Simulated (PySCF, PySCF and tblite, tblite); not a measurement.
# C5H7NO2: telling isomers apart by computed NMR

Can the signals of one isomer of C5H7NO2 be assigned among several candidates?

Computed with tblite 0.8.0 (tight binding) and PySCF 2.14.0 (DFT, with response routines of our own); each step states its level. Atoms count from 0 throughout.

## 1. The molecule as given

15 atoms, charge 0, multiplicity 1; geometry from: MMFF94s geometry. This is the first candidate.

Bonds of the start (Å): C0–C1 1.50, C0–H10 1.09, C0–H8 1.10, C0–H9 1.10, C1–C2 1.53, C1–H11 1.10, C1–O7 1.43, C2–H12 1.10, C2–H13 1.09, C2–O3 1.42, C4–C5 1.47, C4–H14 1.09, C4–O7 1.44, C5–N6 1.17, O3–C4 1.43.

## 2. GFN2-xTB relaxation, isomer A, conformer 1

What the job is given:

```
{"job": {"xc": "GFN2-xTB", "basis": "xTB", "kind": "relax"}, "charge": 0, "multiplicity": 1}
C     -1.711200     1.055200     0.206000
C     -0.792600    -0.098500    -0.076100
C     -0.190600    -0.726200     1.180600
O      0.949200    -1.398600     0.670200
C      1.406500    -0.588000    -0.410300
C      2.644800     0.135300    -0.066200
N      3.629400     0.703300     0.208800
O      0.369500     0.340600    -0.787400
H     -2.584500     0.736600     0.790300
H     -2.072300     1.494600    -0.730200
H     -1.207600     1.855700     0.749000
H     -1.294400    -0.865900    -0.675200
H      0.131400     0.028900     1.912100
H     -0.872700    -1.424400     1.669800
H      1.590800    -1.240500    -1.267300
```

The run is started by

```console
$ OMP_NUM_THREADS=1 python ens_run.py task.json out
```

The driver reads the study from task.json and runs its stages one after another.

The log of the run:

```text
step      E/eV     max force
  0    -687.81952    3.407
  1    -687.59688   11.051
  2    -687.91012    0.816
  3    -687.91999    0.372
  4    -687.93394    0.434
  5    -687.93865    0.310
  6    -687.94255    0.128
  7    -687.94363    0.110
  8    -687.94490    0.126
  9    -687.94621    0.133
 10    -687.94755    0.103
 11    -687.94851    0.072
 12    -687.94928    0.078
 13    -687.95006    0.082
 14    -687.95086    0.066
 15    -687.95159    0.064
 16    -687.95230    0.084
 17    -687.95307    0.100
 18    -687.95387    0.092
 19    -687.95463    0.068
 20    -687.95542    0.077
 21    -687.95638    0.111
 22    -687.95752    0.110
 23    -687.95855    0.091
 24    -687.95938    0.075
 25    -687.96026    0.094
 26    -687.96142    0.136
 27    -687.96299    0.155
 28    -687.96491    0.139
 29    -687.96705    0.126
 30    -687.96957    0.127
 31    -687.97271    0.172
 32    -687.97599    0.151
 33    -687.97863    0.198
 34    -687.97940    0.709
 35    -687.98356    0.357
 36    -687.98722    0.118
 37    -687.99031    0.114
 38    -687.99621    0.292
 39    -687.99811    0.181
 40    -688.00240    0.138
 41    -688.00624    0.174
 42    -688.00965    0.193
 43    -688.01258    0.215
 44    -688.01538    0.149
 45    -688.01793    0.302
 46    -688.01937    0.237
 47    -688.02205    0.259
 48    -688.02462    0.117
 49    -688.02652    0.223
 50    -688.02762    0.271
 51    -688.02887    0.111
 52    -688.03074    0.146
 53    -688.03243    0.183
 54    -688.03373    0.164
 55    -688.03462    0.072
 56    -688.03529    0.067
 57    -688.03572    0.073
 58    -688.03600    0.057
 59    -688.03625    0.082
 60    -688.03652    0.038
 61    -688.03652    0.038
 62    -688.03663    0.050
 63    -688.03677    0.143
 64    -688.03702    0.054
 65    -688.03717    0.061
 66    -688.03746    0.074
 67    -688.03773    0.060
 68    -688.03809    0.062
 69    -688.03843    0.061
 70    -688.03878    0.061
 71    -688.03916    0.062
 72    -688.03958    0.062
 73    -688.03999    0.055
 74    -688.04033    0.050
 75    -688.04059    0.045
 76    -688.04081    0.039
 77    -688.04104    0.037
 78    -688.04127    0.042
 79    -688.04149    0.046
 80    -688.04168    0.041
 81    -688.04183    0.037
 82    -688.04197    0.032
 83    -688.04210    0.041
 84    -688.04221    0.044
 85    -688.04230    0.028
 86    -688.04236    0.018
 87    -688.04241    0.019
 88    -688.04246    0.024
 89    -688.04250    0.016
 90    -688.04253    0.015
 91    -688.04256    0.014
 92    -688.04258    0.016
 93    -688.04261    0.013
 94    -688.04263    0.011
 95    -688.04264    0.009
 96    -688.04265    0.010
 97    -688.04266    0.010
 98    -688.04267    0.011
 99    -688.04269    0.009
100    -688.04270    0.008
101    -688.04271    0.008
102    -688.04272    0.008
103    -688.04273    0.009
104    -688.04274    0.008
105    -688.04275    0.007
106    -688.04275    0.007
107    -688.04276    0.005
108    -688.04276    0.005
109    -688.04277    0.007
110    -688.04277    0.006
111    -688.04277    0.006
112    -688.04278    0.005
113    -688.04278    0.005
114    -688.04278    0.004
115    -688.04279    0.005
116    -688.04279    0.005
117    -688.04279    0.005
118    -688.04280    0.005
119    -688.04280    0.004
```

Gain 0.223 eV; displacement 0.59 Å root mean square.

## 3. DFT optimisation, isomer A, start 1: PBE0-D3(BJ)/def2-SVP

What the job is given:

```
{"job": {"kind": "geom", "xc": "PBE0", "basis": "def2-SVP", "d3": "d3bj", "grid": 1, "maxiter": 40}, "charge": 0, "multiplicity": 1}
C     -1.268302     1.191618     0.183111
C     -0.870967    -0.254507    -0.083747
C     -0.232920    -0.941579     1.148231
O      0.983935    -1.480174     0.669033
C      1.332291    -0.692058    -0.434755
C      2.060810     0.514631    -0.012553
N      2.586125     1.463828     0.345460
O      0.138533    -0.354391    -1.085264
H     -2.040685     1.223660     0.946980
H     -1.651406     1.638929    -0.730006
H     -0.407989     1.768202     0.516666
H     -1.732243    -0.818295    -0.459399
H     -0.042418    -0.209319     1.943196
H     -0.826818    -1.766363     1.541545
H      1.967641    -1.276193    -1.114382
```

The log of the run:

```text
step      E/eV     max force
  0    -10861.74046   1.8991
  1    -10861.79187   0.2148
  2    -10861.79362   0.1461
  3    -10861.79381   0.1180
  4    -10861.79510   0.0446
  5    -10861.79513   0.2416
  6    -10861.79540   0.0394
  7    -10861.79544   0.0182
```

Wall time 3 min (1 thread of Intel Xeon at 2.50GHz, shared host); peak memory 0.6 GiB.

Gain 0.055 eV; displacement 0.15 Å root mean square.

## 4. Shieldings, isomer A, conformer 1: wB97X-D/pcSseg-1 in chloroform

What the job is given:

```
{"job": {"xc": "wB97X-D", "basis": "pcSseg-1", "solvent": "chloroform", "kind": "nmr", "pop": true}, "charge": 0, "multiplicity": 1}
C     -1.386942     1.171460     0.171682
C     -0.860836    -0.222018    -0.079251
C     -0.191422    -0.882143     1.137796
O      0.939123    -1.527028     0.588914
C      1.334203    -0.706090    -0.453966
C      2.176064     0.423462     0.050693
N      2.812194     1.303545     0.449391
O      0.183128    -0.215640    -1.057888
H     -2.196909     1.148358     0.917662
H     -1.788060     1.604129    -0.755373
H     -0.586223     1.828729     0.543461
H     -1.662011    -0.868334    -0.476238
H      0.115562    -0.122806     1.881782
H     -0.816489    -1.636428     1.632565
H      1.924205    -1.291208    -1.177112
```

The log of the run:

```text
coarse grid: 13008 points
cycle   1  E = -399.4864326654  dE =  1.520e+00  |g| = 9.467e-01  |ddm| = 3.481e+00
cycle   2  E = -399.3950503197  dE =  9.138e-02  |g| = 1.215e+00  |ddm| = 1.322e+00
cycle   3  E = -399.6582949859  dE = -2.632e-01  |g| = 1.277e-01  |ddm| = 7.528e-01
cycle   4  E = -399.6608139661  dE = -2.519e-03  |g| = 6.818e-02  |ddm| = 1.079e-01
cycle   5  E = -399.6617119639  dE = -8.980e-04  |g| = 1.179e-02  |ddm| = 4.750e-02
cycle   6  E = -399.6617405995  dE = -2.864e-05  |g| = 3.328e-03  |ddm| = 1.279e-02
cycle   7  E = -399.6617433910  dE = -2.791e-06  |g| = 5.035e-04  |ddm| = 4.029e-03
final grid: 127056 points
cycle   8  E = -399.7324082730  dE = -2.247e-04  |g| = 7.246e-03  |ddm| = 4.559e-02
cycle   9  E = -399.7324082316  dE =  4.143e-08  |g| = 8.008e-03  |ddm| = 1.057e-02
cycle  10  E = -399.7324195316  dE = -1.130e-05  |g| = 1.139e-03  |ddm| = 4.784e-03
cycle  11  E = -399.7324196927  dE = -1.611e-07  |g| = 8.540e-04  |ddm| = 1.397e-03
cycle  12  E = -399.7324198427  dE = -1.500e-07  |g| = 1.305e-04  |ddm| = 6.113e-04
cycle  13  E = -399.7324198465  dE = -3.803e-09  |g| = 3.712e-05  |ddm| = 1.501e-04
cycle  14  E = -399.7324198470  dE = -4.796e-10  |g| = 7.486e-06  |ddm| = 7.310e-05
converged SCF energy = -399.7324198470

GIAO shielding tensors (ppm)
atom      isotropic    diamagn.    paramagn.     s11        s22        s33       span
  0 C      164.113     247.489     -83.377    152.990    157.044    182.304     29.314
  1 C      110.636     247.305    -136.669     74.290     98.910    158.709     84.419
  2 C      111.814     249.923    -138.109     76.668    103.428    155.347     78.679
  3 O      238.646     398.478    -159.832    143.871    254.431    317.637    173.767
  4 C       92.326     244.523    -152.197     57.407     99.725    119.846     62.438
  5 C       59.473     263.064    -203.591    -60.644    -55.903    294.967    355.611
  6 N      -29.073     340.515    -369.588   -200.306   -167.379    280.466    480.772
  7 O      233.733     401.247    -167.515    134.641    269.173    297.384    162.742
  8 H       30.255      28.828       1.427     26.005     27.588     37.171     11.166
  9 H       29.573      29.009       0.564     25.521     27.035     36.165     10.644
 10 H       30.022      31.065      -1.042     25.644     29.670     34.753      9.109
 11 H       27.238      30.631      -3.393     23.451     25.126     33.138      9.687
 12 H       27.745      31.454      -3.709     24.193     27.242     31.800      7.607
 13 H       27.012      29.179      -2.167     23.300     25.539     32.197      8.897
 14 H       25.818      26.040      -0.222     22.568     23.413     31.472      8.904
```

Wall time 80 s (1 thread of Intel Xeon at 2.50GHz, shared host); peak memory 1 GiB.

In short: HOMO -10.21 eV, LUMO 2.02 eV; dipole 4.52 D.

Orbitals, density, ELF and potential are computed afterwards from the orbital file.

Frontier orbitals at wB97X-D/pcSseg-1, with the share of their density that lies nearest to each atom:

```
orbital  energy (eV)                    lies on
   HOMO       -10.21  O7 49 %; H11 12 %; C1 7 %
   LUMO         2.02   N6 35 %; C5 35 %; O3 8 %
```

ELF in a plane through or near 5 of the atoms.

Ten even steps from ' ' (0.00) to '@' (1.00):
```
                                                        
                                                        
            ::::::..                                    
        ..==******++--                                  
        --**%%%%%%##++::      ..----..                  
      ::==##%%++++##**--..    @@@@@@%%--                
      ::--**##++++%%##==..  ::@@@@@@@@++                
      ..::++##%%++++##==..  ..@@@@@@##++++**++..        
        ::==**##====**::      ::**##**%%@@@@@@++        
        ..::==++++++--          ..--##@@@@@@@@##..      
                  ......::++**==....--##@@@@@@++        
              ..++####++++::--++==    ..++##++          
            ::++%%@@%%%%**--======                      
            ::++%%%%##==--##@@@@@@++                    
              ::++**++....%%@@@@@@%%..                  
                  ..      **@@@@@@##                    
                          --####**                      
                                                        
                                                        
                                                        
```
The map spans 10.2 Å across and 9.4 Å up, centred on the molecule. Atoms in the plane (x, y in Å): C2 (0.0, -1.1), N6 (-2.2, 1.9), H8 (2.5, 0.3), H10 (1.1, 1.5), H13 (0.4, -2.1).

On the surface of density 0.002 e/bohr³ the electrostatic potential runs from -1.93 V near N6 to 1.55 V near H13.

## 5. Single-point energy, isomer A, conformer 1: PBE0/def2-TZVP in chloroform

Changed since step 4:

```diff
@@ -1,2 +1,2 @@
-{"job": {"xc": "wB97X-D", "basis": "pcSseg-1", "solvent": "chloroform", "kind": "nmr", "pop": true}, "charge": 0, "multiplicity": 1}
+{"job": {"xc": "PBE0", "basis": "def2-TZVP", "solvent": "chloroform", "kind": "sp"}, "charge": 0, "multiplicity": 1}
 C     -1.386942     1.171460     0.171682
```

The log of the run:

```text
coarse grid: 13008 points
cycle   1  E = -399.4910815622  dE =  1.261e+00  |g| = 8.370e-01  |ddm| = 3.092e+00
cycle   2  E = -399.2657507488  dE =  2.253e-01  |g| = 1.380e+00  |ddm| = 1.574e+00
cycle   3  E = -399.6083912651  dE = -3.426e-01  |g| = 2.326e-01  |ddm| = 1.074e+00
cycle   4  E = -399.6181494562  dE = -9.758e-03  |g| = 9.089e-02  |ddm| = 1.940e-01
cycle   5  E = -399.6197105444  dE = -1.561e-03  |g| = 2.000e-02  |ddm| = 7.647e-02
cycle   6  E = -399.6197921631  dE = -8.162e-05  |g| = 4.516e-03  |ddm| = 1.746e-02
cycle   7  E = -399.6197964920  dE = -4.329e-06  |g| = 7.750e-04  |ddm| = 3.351e-03
final grid: 127056 points
cycle   8  E = -399.6091564184  dE = -6.935e-05  |g| = 1.354e-02  |ddm| = 9.819e-02
cycle   9  E = -399.6091208728  dE =  3.555e-05  |g| = 1.968e-02  |ddm| = 1.918e-02
cycle  10  E = -399.6091885192  dE = -6.765e-05  |g| = 1.192e-03  |ddm| = 1.180e-02
cycle  11  E = -399.6091887829  dE = -2.637e-07  |g| = 4.215e-04  |ddm| = 1.352e-03
cycle  12  E = -399.6091888078  dE = -2.486e-08  |g| = 2.656e-04  |ddm| = 4.712e-04
cycle  13  E = -399.6091888218  dE = -1.403e-08  |g| = 4.802e-05  |ddm| = 2.025e-04
cycle  14  E = -399.6091888223  dE = -4.760e-10  |g| = 1.219e-05  |ddm| = 4.025e-05
converged SCF energy = -399.6091888223
```

Run time: 61 s. Hardware: 1 thread of Intel Xeon at 2.50GHz, shared host; peak memory 1.1 GiB.

Key values: HOMO -8.24 eV, LUMO 0.12 eV; dipole 4.51 D.

## 6. Couplings, isomer A, conformer 1: B3LYP/pcSseg-1+pcJ-1

Changed since step 5:

```diff
@@ -1,2 +1,2 @@
-{"job": {"xc": "PBE0", "basis": "def2-TZVP", "solvent": "chloroform", "kind": "sp"}, "charge": 0, "multiplicity": 1}
+{"job": {"xc": "B3LYP", "basis": {"default": "pcSseg-1", "H": "pcJ-1"}, "nuclei": ["H", "F", "P", "Si", "B"], "kind": "j"}, "charge": 0, "multiplicity": 1}
 C     -1.386942     1.171460     0.171682
```

The log of the run:

```text
coarse grid: 13008 points
cycle   1  E = -399.6341423367  dE =  1.235e+00  |g| = 9.157e-01  |ddm| = 3.277e+00
cycle   2  E = -399.2797588387  dE =  3.544e-01  |g| = 1.633e+00  |ddm| = 1.832e+00
cycle   3  E = -399.7663622724  dE = -4.866e-01  |g| = 3.312e-01  |ddm| = 1.298e+00
cycle   4  E = -399.7874347719  dE = -2.107e-02  |g| = 1.077e-01  |ddm| = 2.577e-01
cycle   5  E = -399.7896535022  dE = -2.219e-03  |g| = 2.499e-02  |ddm| = 8.809e-02
cycle   6  E = -399.7897837250  dE = -1.302e-04  |g| = 6.310e-03  |ddm| = 2.192e-02
cycle   7  E = -399.7897923723  dE = -8.647e-06  |g| = 1.248e-03  |ddm| = 5.455e-03
final grid: 127056 points
cycle   8  E = -399.8756534520  dE = -3.974e-05  |g| = 8.038e-03  |ddm| = 2.155e-02
cycle   9  E = -399.8756385845  dE =  1.487e-05  |g| = 1.207e-02  |ddm| = 1.268e-02
cycle  10  E = -399.8756660974  dE = -2.751e-05  |g| = 1.003e-03  |ddm| = 8.014e-03
cycle  11  E = -399.8756662955  dE = -1.981e-07  |g| = 2.488e-04  |ddm| = 9.830e-04
cycle  12  E = -399.8756663017  dE = -6.197e-09  |g| = 1.893e-04  |ddm| = 2.954e-04
cycle  13  E = -399.8756663085  dE = -6.791e-09  |g| = 4.958e-05  |ddm| = 1.371e-04
cycle  14  E = -399.8756663090  dE = -4.846e-10  |g| = 1.725e-05  |ddm| = 4.273e-05
converged SCF energy = -399.8756663090

Indirect spin-spin couplings (Hz)
  i      j    bonds     total        FC       PSO       DSO        SD
  8 H    9 H    2    -15.339   -15.241     2.327    -2.426         -
  8 H   10 H    2    -14.367   -14.276     2.202    -2.293         -
  8 H   11 H    3      1.987     2.037     0.219    -0.269         -
  8 H   14 H    5      0.609     0.866     1.408    -1.664         -
  9 H   10 H    2    -13.641   -13.555     2.164    -2.250         -
  9 H   11 H    3      4.403     4.460     0.145    -0.203         -
  9 H   12 H    4     -0.168     0.019     1.226    -1.414         -
  9 H   13 H    4     -0.662    -0.435     1.317    -1.543         -
 10 H   11 H    3     14.035    14.431     2.260    -2.656         -
 10 H   13 H    4     -0.182     0.025     1.032    -1.239         -
 10 H   14 H    5     -0.210     0.025     1.127    -1.362         -
 11 H   12 H    3      9.050     9.417     1.897    -2.264         -
 11 H   13 H    3      7.471     7.377    -0.485     0.578         -
 11 H   14 H    4     -0.941    -0.682     1.211    -1.470         -
 12 H   13 H    2    -10.168   -10.088     1.737    -1.817         -
 12 H   14 H    4     -1.360    -0.982     1.880    -2.257         -
 13 H   14 H    4     -0.816    -0.501     1.773    -2.088         -
```

Wall time 57 s (1 thread of Intel Xeon at 2.50GHz, shared host); peak memory 0.96 GiB.

This run: HOMO -8.14 eV, LUMO 0.01 eV; dipole 3.78 D.

## 7. The ensemble, isomer A: properties at wB97X-D/pcSseg-1 in chloroform

What the job is given:

```
{"job": {"study": "conf", "smiles": "C[C@@H]1CO[C@H](C#N)O1", "search": {"seed": 2892, "n_embed": 60, "ff_keep": 14, "window": 2.5, "nmax": 4, "temps": [250, 298.15, 350], "t_ref": 298.15, "order": 0.001, "geom": true}, "level": {"nmr": {"xc": "wB97X-D", "basis": "pcSseg-1", "solvent": "chloroform"}, "sp": {"xc": "PBE0", "basis": "def2-TZVP", "solvent": "chloroform"}, "j": {"xc": "B3LYP", "basis": {"default": "pcSseg-1", "H": "pcJ-1"}, "nuclei": ["H", "F", "P", "Si", "B"], "top": 4}}, "kind": "conf"}, "charge": 0, "multiplicity": 1}
C     -1.386942     1.171460     0.171682
C     -0.860836    -0.222018    -0.079251
C     -0.191422    -0.882143     1.137796
O      0.939123    -1.527028     0.588914
C      1.334203    -0.706090    -0.453966
C      2.176064     0.423462     0.050693
N      2.812194     1.303545     0.449391
O      0.183128    -0.215640    -1.057888
H     -2.196909     1.148358     0.917662
H     -1.788060     1.604129    -0.755373
H     -0.586223     1.828729     0.543461
H     -1.662011    -0.868334    -0.476238
H      0.115562    -0.122806     1.881782
H     -0.816489    -1.636428     1.632565
H      1.924205    -1.291208    -1.177112
```

The log of the run:

```text
conformer  sym    E(xTB)   E(DFT)   G(298.15 K)  weight  dipole/D
    1     C1      0.000    0.000    0.000   1.0000    4.509

mean shielding (ppm) by class
class atoms           250 K   298.15 K      350 K
  0 C  0            164.113    164.113    164.113
  1 C  1            110.636    110.636    110.636
  2 C  2            111.814    111.814    111.814
  3 O  3            238.646    238.646    238.646
  4 C  4             92.326     92.326     92.326
  5 C  5             59.473     59.473     59.473
  6 N  6            -29.073    -29.073    -29.073
  7 O  7            233.733    233.733    233.733
  8 H  8,9,10         29.95      29.95      29.95
  9 H  11            27.238     27.238     27.238
 10 H  12            27.745     27.745     27.745
 11 H  13            27.012     27.012     27.012
 12 H  14            25.818     25.818     25.818
```

The search (ETKDG and KDG, MMFF94s, GFN2-xTB) embedded 60 structures, kept 2 distinct ones after the force field and 1 after xTB; 1 was carried on (window 2.5 kcal/mol at the search's own energies). Energies: PBE0/def2-TZVP in chloroform with D3(BJ).

Conformer by conformer (298 K):

```
no.  group  mirror pair  ΔE xTB  ΔE DFT    ΔG  weight (%)  μ (D)     A, B, C (GHz)
  1     C1           no    0.00    0.00  0.00       100.0   4.51  3.17, 1.89, 1.57
```

Energies in kcal/mol. ΔG holds xTB vibrations and rotation, symmetry numbers and mirror pairs.

Shifts against references run at the same level ($^{15}$N NH3 266.2, $^{17}$O H2O 339.6, $^{13}$C TMS 185.3, $^{1}$H TMS 31.36 ppm of shielding), by class of atoms, at 298 K:

```
      atoms                                    environment  average
         C5                                 nitrile carbon    125.8
         C4                 sp3 carbon bearing two oxygens     93.0
         C1                             sp3 CH bonded to O     74.6
         C2                            sp3 CH2 bonded to O     73.5
         C0                                  methyl carbon     21.2
        H14  hydrogen on an sp3 carbon bearing two oxygens     5.54
        H13             hydrogen on an sp3 CH2 bonded to O     4.35
        H11              hydrogen on an sp3 CH bonded to O     4.12
        H12             hydrogen on an sp3 CH2 bonded to O     3.62
H8, H9, H10                    hydrogen on a methyl carbon     1.41
         O7                                   ether oxygen    105.9
         O3                                   ether oxygen    101.0
         N6                               nitrile nitrogen    295.3
```

Couplings (Hz, B3LYP/pcSseg-1+pcJ-1; one pair named for each class), from conformers that hold 100 % of the weight:

```
   pair  bonds  average
  H8–H9      2    -14.4
H12–H13      2    -10.2
H11–H12      3      9.1
H11–H13      3      7.5
 H8–H11      3      6.8
H12–H14      4     -1.4
H11–H14      4     -0.9
H13–H14      4     -0.8
```

Effective distances for nuclear Overhauser effects, ⟨r⁻⁶⟩^(−1/6) over all pairs of two classes (Å): H12···H13 1.79; H11···H13 2.40; H8···H11 2.62; H8···H12 2.76; H11···H12 3.05; H8···H13 3.52; H11···H14 3.68; H12···H14 3.74.

(Part 1 of 3 ends here.)
